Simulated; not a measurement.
# GaF3: a trial structure relaxed, part 3 of 4

Where does this trial cell of GaF3 go when cell and atoms are let free?

DFT PBE, scalar-relativistic, plane waves, PAW. The steps go on from the part before.

## (4) Final relaxation

The end of the coarse run is made exact in the group found at a tolerance of 0.06 Å and reduced to its primitive cell.

Input file input.yaml:

```yaml
crystal:
  lattice:
    - [5.1602784424, 0.0, 0.0]
    - [-2.5801392212, 4.4689322217, 0.0]
    - [0.0, 0.0, 4.9267550465]
  atoms:
    - { symbol: Ga, position: [0.3333333333, 0.6666666667, 0.25] }
    - { symbol: Ga, position: [0.6666666667, 0.3333333333, 0.75] }
    - { symbol: F, position: [0.0, 0.5, 0.0] }
    - { symbol: F, position: [0.5, 0.5, 0.0] }
    - { symbol: F, position: [0.5, 0.0, 0.0] }
    - { symbol: F, position: [0.0, 0.5, 0.5] }
    - { symbol: F, position: [0.5, 0.5, 0.5] }
    - { symbol: F, position: [0.5, 0.0, 0.5] }
basis:
  ecutwfc: 420
kpoints:
  mp_grid: { grid: [6, 6, 6] }
hamiltonian:
  xc: pbe
scf:
  occupations: { method: gaussian, width: 0.02 }
output:
  forces: true
  stress: true
  eigenvalues: true
relax:
  adjacent_minimum: "off"
  f_tol: 0.01
  max_steps: 80
  cell: { stress_tol: 0.05 }
```

Started as:

```
$ dft run input.yaml --threads 1 --pin off --max-ram 2560MiB --backend cpu --events-out ev --progress --plain --runs-dir out
```

What it wrote:

```text
Warning: RAYON_NUM_THREADS=1 ignored (pool sized by the plan → 1); use --threads N
Engine: dft, aarch64-unknown-linux-gnu
Pseudopotentials: kind: paw
Pseudopotential: Ga, paw, valence charge 13, recommended cutoff 420 eV (normal), Ga.paw
Pseudopotential: F, paw, valence charge 7, recommended cutoff 420 eV (normal), F.paw
Functional definition: PBE
  parameter kappa = 0.804
  parameter beta = 0.06672455060314922
  exchange = pbe_x(kappa = kappa, mu = beta*pi^2/3)
  correlation = pbe_c(beta = beta)
Crystal: 8 atoms, lattice volume = 113.616 Å³
Basis set: ecut = 420 eV, 2195 PW (Γ), exchange–correlation on 72×72×72 points (8 copies of the dense FFT grid, shifted against one another)
Bands: 42, of which v1, the nominal top of the filled ones, is band 34 counted from 1 (33 counted from 0)
Symmetry: 24 space group operations
Space group: P63/mmc (ITA 194), of the structure as read, at distance tolerance 4.8e-5 Å
k-points: 28 of 216
Non-local potential: Ga, projectors of the file, l = 0: 2, l = 1: 2, l = 2: 3, l = 3: 1
Non-local potential: F, projectors of the file, l = 0: 2, l = 1: 2, l = 2: 1
PAW form: soft (Blöchl's): semilocal exchange-correlation on the pseudo side does not see the compensation charge
PAW one-centre angular grid: Ga, 590 points (default); XC on 64 Gauss nodes
PAW one-centre angular grid: F, 110 points (default); XC on 64 Gauss nodes
Initial density: superposition of atomic densities (neutral atoms: chi_scale 0, normalization atom), corrected by the library's trained network
Initial wavefunctions: pseudopotential atomic-orbital guess
Functional: x = pbe(κ = 0.804, μ = 0.2195149727645171), c = pbe(β = 0.06672455060314922)
SCF iter   1: F=—  HF=-12418.647650 eV  |F-HF|=—  |Δ(HF+E_count)|=         —  Δρ=2.04e-3  dr2=2.89e-3  ethr=1.77e-3  ⟨swp⟩=6.1  Hψ=4258  notcnv=0  defer=1
preconditioner: auto → Resta (q_TF=auto, 2.505 Å⁻¹)  ε∞=3.4  [insulator: Δε(μ)=2.749 eV  Ē_g=18.661 eV  σ=0.020 eV  W_gap=1.00  n_scr=26 (ndim 8)  ℏωp=28.7 eV  f_vac=0.294  D(μ)=0.00/eV (n_scr^D=0)  ε∞_Penn≈3.4]
SCF iter   2: F=—  HF=-12418.650211 eV  |F-HF|=—  |Δ(HF+E_count)|=   2.56e-3  Δρ=1.16e-3  dr2=7.63e-4  ethr=4.24e-6  ⟨swp⟩=2.0  Hψ=2496  notcnv=0  defer=80
SCF iter   3: F=—  HF=-12418.650609 eV  |F-HF|=—  |Δ(HF+E_count)|=   3.98e-4  Δρ=4.36e-4  dr2=2.03e-4  ethr=1.12e-6  ⟨swp⟩=2.8  Hψ=2083  notcnv=0  defer=80
SCF iter   4: F=—  HF=-12418.650621 eV  |F-HF|=—  |Δ(HF+E_count)|=   1.24e-5  Δρ=1.16e-4  dr2=1.33e-5  ethr=2.99e-7  ⟨swp⟩=2.2  Hψ=1772  notcnv=0  defer=80
SCF iter   5: F=—  HF=-12418.650326 eV  |F-HF|=—  |Δ(HF+E_count)|=   2.96e-4  Δρ=4.93e-5  dr2=1.85e-6  ethr=1.95e-8  ⟨swp⟩=2.0  Hψ=2008  notcnv=0  defer=80
SCF iter   6: F=—  HF=-12418.650324 eV  |F-HF|=—  |Δ(HF+E_count)|=   1.84e-6  Δρ=1.70e-5  dr2=3.25e-7  ethr=2.73e-9  ⟨swp⟩=2.0  Hψ=1732  notcnv=0  defer=80
SCF iter   7: F=-12418.650323 eV  HF=-12418.650323 eV  |F-HF|=1.36e-7  |Δ(HF+E_count)|=   2.91e-7  Δρ=8.11e-6  dr2=6.67e-8  ethr=1.47e-10  ⟨swp⟩=8.2  Hψ=4851  notcnv=0
SCF 1 converged in 7 iterations: F = -12418.650323 eV  dr2 = 6.67e-8
relax step   1: F+E_penalty+E_count = -12418.65032324 eV  Δ(F+E_penalty+E_count) = +0.000e0 eV  max|allowed force component| = 7.401e-17 eV/Å  Δτ_max = 0.0000 Å  P = +0.204 GPa  Ω = 113.616 Å³  (7 SCF iters, dr2 threshold 1.00e-7 eV, accepted)
Crystal: 8 atoms, lattice volume = 113.743 Å³
Initial density: handed on by an earlier stage of this run
Initial wavefunctions: those handed on with the density
iter 1 solved again at ethr=3.31e-8 eV; its pass at ethr=3.10e-3 eV (dr2=2.25e-5 eV) is discarded
SCF iter   1: F=—  HF=-12418.650191 eV  |F-HF|=—  |Δ(HF+E_count)|=         —  Δρ=1.46e-4  dr2=1.69e-5  ethr=3.31e-8  ⟨swp⟩=2.0  Hψ=4977  notcnv=0
preconditioner: auto → Resta (q_TF=auto, 2.504 Å⁻¹)  ε∞=3.4  [insulator: Δε(μ)=2.704 eV  Ē_g=18.657 eV  σ=0.020 eV  W_gap=1.00  n_scr=26 (ndim 8)  ℏωp=28.7 eV  f_vac=0.294  D(μ)=0.00/eV (n_scr^D=0)  ε∞_Penn≈3.4]
SCF iter   2: F=—  HF=-12418.649893 eV  |F-HF|=—  |Δ(HF+E_count)|=   2.99e-4  Δρ=5.94e-5  dr2=3.80e-6  ethr=2.49e-8  ⟨swp⟩=2.1  Hψ=1800  notcnv=0
SCF iter   3: F=—  HF=-12418.649891 eV  |F-HF|=—  |Δ(HF+E_count)|=   1.56e-6  Δρ=2.45e-5  dr2=1.06e-6  ethr=5.59e-9  ⟨swp⟩=2.0  Hψ=1456  notcnv=0
SCF iter   4: F=—  HF=-12418.649891 eV  |F-HF|=—  |Δ(HF+E_count)|=   5.22e-7  Δρ=8.33e-6  dr2=1.24e-7  ethr=1.56e-9  ⟨swp⟩=2.0  Hψ=1697  notcnv=0
SCF iter   5: F=-12418.649890 eV  HF=-12418.649890 eV  |F-HF|=4.36e-8  |Δ(HF+E_count)|=   7.29e-8  Δρ=6.14e-6  dr2=3.29e-8  ethr=1.70e-10  ⟨swp⟩=5.0  Hψ=4207  notcnv=0
SCF 2 converged in 5 iterations: F = -12418.649890 eV  dr2 = 3.29e-8
relax step   2: F+E_penalty+E_count = -12418.64989040 eV  Δ(F+E_penalty+E_count) = +4.328e-4 eV  max|allowed force component| = 4.626e-17 eV/Å  Δτ_max = 0.0000 Å  P = +0.094 GPa  Ω = 113.743 Å³  energy of the carried Pulay correction = -5.493e-4 eV  (5 SCF iters, dr2 threshold 1.16e-7 eV, accepted)
Crystal: 8 atoms, lattice volume = 113.836 Å³
iter 1 solved again at ethr=1.83e-8 eV; its pass at ethr=3.10e-3 eV (dr2=1.25e-5 eV) is discarded
SCF iter   1: F=—  HF=-12418.649818 eV  |F-HF|=—  |Δ(HF+E_count)|=         —  Δρ=9.60e-5  dr2=9.27e-6  ethr=1.83e-8  ⟨swp⟩=2.0  Hψ=4806  notcnv=0
preconditioner: auto → Resta (q_TF=auto, 2.504 Å⁻¹)  ε∞=3.4  [insulator: Δε(μ)=2.696 eV  Ē_g=18.651 eV  σ=0.020 eV  W_gap=1.00  n_scr=26 (ndim 8)  ℏωp=28.7 eV  f_vac=0.294  D(μ)=0.00/eV (n_scr^D=0)  ε∞_Penn≈3.4]
SCF iter   2: F=—  HF=-12418.649521 eV  |F-HF|=—  |Δ(HF+E_count)|=   2.97e-4  Δρ=3.51e-5  dr2=1.98e-6  ethr=1.36e-8  ⟨swp⟩=2.0  Hψ=1933  notcnv=0
SCF iter   3: F=—  HF=-12418.649520 eV  |F-HF|=—  |Δ(HF+E_count)|=   8.61e-7  Δρ=1.70e-5  dr2=5.92e-7  ethr=2.91e-9  ⟨swp⟩=2.0  Hψ=1456  notcnv=0
SCF iter   4: F=—  HF=-12418.649520 eV  |F-HF|=—  |Δ(HF+E_count)|=   2.80e-7  Δρ=6.13e-6  dr2=5.95e-8  ethr=8.70e-10  ⟨swp⟩=2.1  Hψ=1698  notcnv=0
SCF iter   5: F=-12418.649520 eV  HF=-12418.649520 eV  |F-HF|=1.83e-8  |Δ(HF+E_count)|=   2.57e-8  Δρ=3.84e-6  dr2=1.43e-8  ethr=5.44e-11  ⟨swp⟩=4.0  Hψ=3773  notcnv=0
SCF 3 converged in 5 iterations: F = -12418.649520 eV  dr2 = 1.43e-8
relax step   3: F+E_penalty+E_count = -12418.64951963 eV  Δ(F+E_penalty+E_count) = +3.708e-4 eV  max|allowed force component| = 2.776e-17 eV/Å  Δτ_max = 0.0000 Å  P = -0.002 GPa  Ω = 113.836 Å³  energy of the carried Pulay correction = -9.477e-4 eV  (5 SCF iters, dr2 threshold 3.70e-8 eV, accepted)
Initial wavefunctions: pseudopotential atomic-orbital guess (no wavefunctions were taken with the density)
iter 1 solved again at ethr=6.11e-8 eV; its pass at ethr=3.10e-3 eV (dr2=4.16e-5 eV) is discarded
SCF iter   1: F=—  HF=-12418.650563 eV  |F-HF|=—  |Δ(HF+E_count)|=         —  Δρ=3.46e-5  dr2=1.35e-7  ethr=6.11e-8  ⟨swp⟩=3.0  Hψ=7778  notcnv=0
preconditioner: auto → Resta (q_TF=auto, 2.504 Å⁻¹)  ε∞=3.4  [insulator: Δε(μ)=2.696 eV  Ē_g=18.653 eV  σ=0.020 eV  W_gap=1.00  n_scr=26 (ndim 8)  ℏωp=28.7 eV  f_vac=0.294  D(μ)=0.00/eV (n_scr^D=0)  ε∞_Penn≈3.4]
SCF iter   2: F=—  HF=-12418.650298 eV  |F-HF|=—  |Δ(HF+E_count)|=   2.65e-4  Δρ=1.59e-5  dr2=3.73e-8  ethr=1.99e-10  ⟨swp⟩=2.1  Hψ=2130  notcnv=0
SCF iter   3: F=—  HF=-12418.650306 eV  |F-HF|=—  |Δ(HF+E_count)|=   8.10e-6  Δρ=7.56e-6  dr2=6.75e-9  ethr=5.49e-11  ⟨swp⟩=2.1  Hψ=1557  notcnv=0
SCF iter   4: F=—  HF=-12418.650309 eV  |F-HF|=—  |Δ(HF+E_count)|=   2.14e-6  Δρ=5.80e-7  dr2=4.00e-10  ethr=9.93e-12  ⟨swp⟩=2.8  Hψ=2321  notcnv=0
SCF iter   5: F=—  HF=-12418.650309 eV  |F-HF|=—  |Δ(HF+E_count)|=   2.55e-9  Δρ=2.52e-7  dr2=1.28e-10  ethr=1.00e-12  ⟨swp⟩=4.0  Hψ=3967  notcnv=0
SCF iter   6: F=-12418.650309 eV  HF=-12418.650309 eV  |F-HF|=2.91e-11  |Δ(HF+E_count)|=  3.06e-10  Δρ=8.08e-8  dr2=1.19e-11  ethr=1.00e-12  ⟨swp⟩=4.0  Hψ=3798  notcnv=0
SCF 4 converged in 6 iterations: F = -12418.650309 eV  dr2 = 1.19e-11
relax step   4: F+E_penalty+E_count = -12418.65030851 eV  Δ(F+E_penalty+E_count) = -7.889e-4 eV  max|allowed force component| = 2.776e-17 eV/Å  Δτ_max = 0.0000 Å  P = +0.015 GPa  Ω = 113.836 Å³  stress off target by 1.86e-2 GPa  SCF on the basis re-selected at this cell (its energy is not comparable with the rows above)  (6 SCF iters)
basis re-selected at this cell: Δ(F+E_penalty+E_count) = -7.889e-4 eV, ΔP = +0.017 GPa vs the last step (what re-selecting the basis moved, of the pressure what is left beyond the Pulay correction that the steps carried, after the strain that the cell walked since its last selection, with what the two solves' SCF thresholds leave and, on support functions, any second-order correction that the steps lacked; it is no measure of the basis error at this ecutwfc). This SCF's stress stands 1.86e-2 GPa from its target on what of the cell is left free (relax.cell.stress_tol is 5.00e-2 GPa) and its largest allowed force component is 2.78e-17 eV/Å (relax.f_tol is 1.00e-2 eV/Å): within both
SCF converged after 6 iterations
Free energy (F): -12418.650309 eV
Harris-Foulkes:  -12418.650309 eV  (|F-HF|=2.91e-11)
Internal energy: -12418.650309 eV  (E = F + TS)
E sigma→0 (E₀):  -12418.650309 eV
Fermi energy:    2.173832 eV
--- Per-component energies (eV) ---
  E_band       = -530.254883
  E_kinetic    = 1467.584104
  E_local      = -9298.495592  (includes V_loc(G=0)·N_el)
  E_nonlocal   = 1315.532992
  E_hartree    = 3987.220324
  E_xc         = -607.005178
  E_vxc        = -717.963621  (∫ρ·V_xc dr)
  E_paw        = -5211.931776  (= ΣΔE_a)
  E_vpaw       = -1271.365993  (= ΣTr[D̂ρ^β])
  E_aug_tail   = 0.012466  (compensation charges beyond the density's cutoff)
  E_ewald      = -4071.567648
  E_smearing   = -0.000000  (= −TS)
  E_closure    = -0.000000  (closes the sum)
  Σ components = -12418.650309   (vs F -12418.650309, Δ=0.00e0)
--- Forces (eV/Å), atoms counted from 1 ---
  atom   1  Ga     0.00000000    -0.00000000     0.00000000
  atom   2  Ga     0.00000000     0.00000000     0.00000000
  atom   3  F     -0.00000000     0.00000000     0.00000000
  atom   4  F     -0.00000000    -0.00000000    -0.00000000
  atom   5  F     -0.00000000    -0.00000000     0.00000000
  atom   6  F     -0.00000000    -0.00000000    -0.00000000
  atom   7  F      0.00000000    -0.00000000     0.00000000
  atom   8  F     -0.00000000    -0.00000000    -0.00000000
  max |Σ_I F_I| component: 4.63e-18 eV/Å
--- Stress (GPa, compression-positive) ---
        0.018597       0.000000       0.000000
        0.000000       0.018597       0.000000
        0.000000       0.000000       0.009034
  P = ⅓ Tr σ = 0.0154 GPa (0.154 kbar)
--- Band table (eV; the first three rows and the last of 28) ---
  k-point 0: bands = ["-20.9750", "-20.1273", "-20.1273", "-20.1154", "-19.6173", "-19.6173", "-11.9009", "-11.9009", "-11.7988", "-11.7988", "-11.6340", "-11.5341", "-11.5265", "-11.5265", "-11.2418", "-11.2418", "-7.0538", "-4.2032", "-3.7700", "-3.7700", "-2.5102", "-1.7733", "-1.7733", "-1.2284", "-1.2284", "-0.3767", "-0.3767", "-0.1513", "-0.1513", "-0.1120", "0.0882", "0.2954", "0.8260", "0.8260", "3.5215", "9.6744", "10.2712", "10.4996", "10.4996", "12.1501", "13.6024", "13.6024"]
  k-point 1: bands = ["-20.9232", "-20.1799", "-20.0951", "-20.0951", "-19.6536", "-19.6536", "-11.8837", "-11.8837", "-11.7961", "-11.7961", "-11.6264", "-11.5399", "-11.5231", "-11.5231", "-11.2776", "-11.2776", "-6.8782", "-4.4200", "-3.5851", "-3.5851", "-2.3981", "-1.6985", "-1.6985", "-1.3623", "-1.3623", "-0.4899", "-0.4899", "-0.2346", "-0.1143", "-0.1143", "-0.0862", "0.2665", "0.6912", "0.6912", "4.0013", "9.3705", "9.8650", "10.7736", "10.7736", "12.8726", "13.4746", "13.4746"]
  k-point 2: bands = ["-20.7781", "-20.3501", "-20.0057", "-20.0057", "-19.7510", "-19.7510", "-11.8427", "-11.8427", "-11.7935", "-11.7935", "-11.6063", "-11.5564", "-11.5049", "-11.5049", "-11.3637", "-11.3637", "-6.3922", "-4.9848", "-3.0820", "-3.0820", "-2.0677", "-1.7706", "-1.7706", "-1.4853", "-1.4853", "-0.8895", "-0.7945", "-0.7945", "-0.0137", "-0.0067", "-0.0067", "0.1897", "0.4160", "0.4160", "5.1045", "7.9245", "10.4233", "11.4727", "11.4727", "12.4446", "13.0516", "13.0516"]
  k-point 27: bands = ["-20.3103", "-20.3103", "-20.1637", "-20.1637", "-19.8848", "-19.8848", "-11.8280", "-11.8280", "-11.7053", "-11.7053", "-11.6622", "-11.6622", "-11.5489", "-11.5489", "-11.4258", "-11.4258", "-4.4346", "-4.4346", "-3.5868", "-3.5868", "-2.2663", "-2.2663", "-1.2085", "-1.2085", "-1.1474", "-1.1474", "-0.9292", "-0.9292", "-0.5767", "-0.5767", "-0.3934", "-0.3934", "-0.0966", "-0.0966", "7.7026", "7.7026", "10.3405", "10.3405", "11.4701", "11.4701", "15.0683", "15.0683"]
--- Relaxed structure (3 steps of the walk, 3 accepted, 1 SCFs on fresh bases) ---
  F+E_penalty+E_count = -12418.65030851 eV   max|allowed force component| = 2.776e-17 eV/Å   (the final SCF, on the basis selected at the relaxed cell)
  cell:  # Å, volume = 113.8360 Å³
    - [5.164625129023284, 0.0, 0.0]
    - [-2.582312564511642, 4.472696562757648, 0.0]
    - [0.0, 0.0, 4.928005976230617]
  atoms:
    - { symbol: Ga, position: [0.3333333333333333, 0.6666666666666667, 0.25] }
    - { symbol: Ga, position: [0.6666666666666667, 0.3333333333333333, 0.75] }
    - { symbol: F, position: [0.0, 0.5, 8.128103354044555e-37] }
    - { symbol: F, position: [0.5, 0.5, -2.560909275931846e-37] }
    - { symbol: F, position: [0.5, 2.4129257228738036e-36, -6.76016423770829e-37] }
    - { symbol: F, position: [0.0, 0.5, 0.5] }
    - { symbol: F, position: [0.5, 0.5, 0.5] }
    - { symbol: F, position: [0.5, 2.4129257228738036e-36, 0.5] }
```

It took 30 s on 1 thread of Arm Neoverse V1, shared host; peak memory 0.41 GiB.

The steps of the relaxation:

```csv
step,E - E(step 1) (eV/cell),largest force component (eV/Å),pressure (GPa),volume (Å³)
1,0.0000,0.0000,0.20,113.62
2,0.0004,0.0000,0.09,113.74
3,0.0008,0.0000,0.00,113.84
4,0.0000,0.0000,0.02,113.84
```

Step 1 is the start. Step 4 repeats the geometry before it on a plane-wave basis chosen anew for that cell, so its energy need not be comparable with the rows above.

|  | before | after | change |
| --- | --- | --- | --- |
| a (Å) | 5.160 | 5.165 | +0.1 % |
| b (Å) | 5.160 | 5.165 | +0.1 % |
| c (Å) | 4.927 | 4.928 | 0.0 % |
| volume (Å³/atom) | 14.20 | 14.23 | +0.2 % |
| shortest distance (Å) | 1.933 | 1.934 | +0.1 % |
| space group (0.01 Å) | P6_3/mmc | P6_3/mmc | same |

Forces and stress were held to the start's 24 operations: a distortion of lower symmetry was not tested.

[end of part 3 of 4]
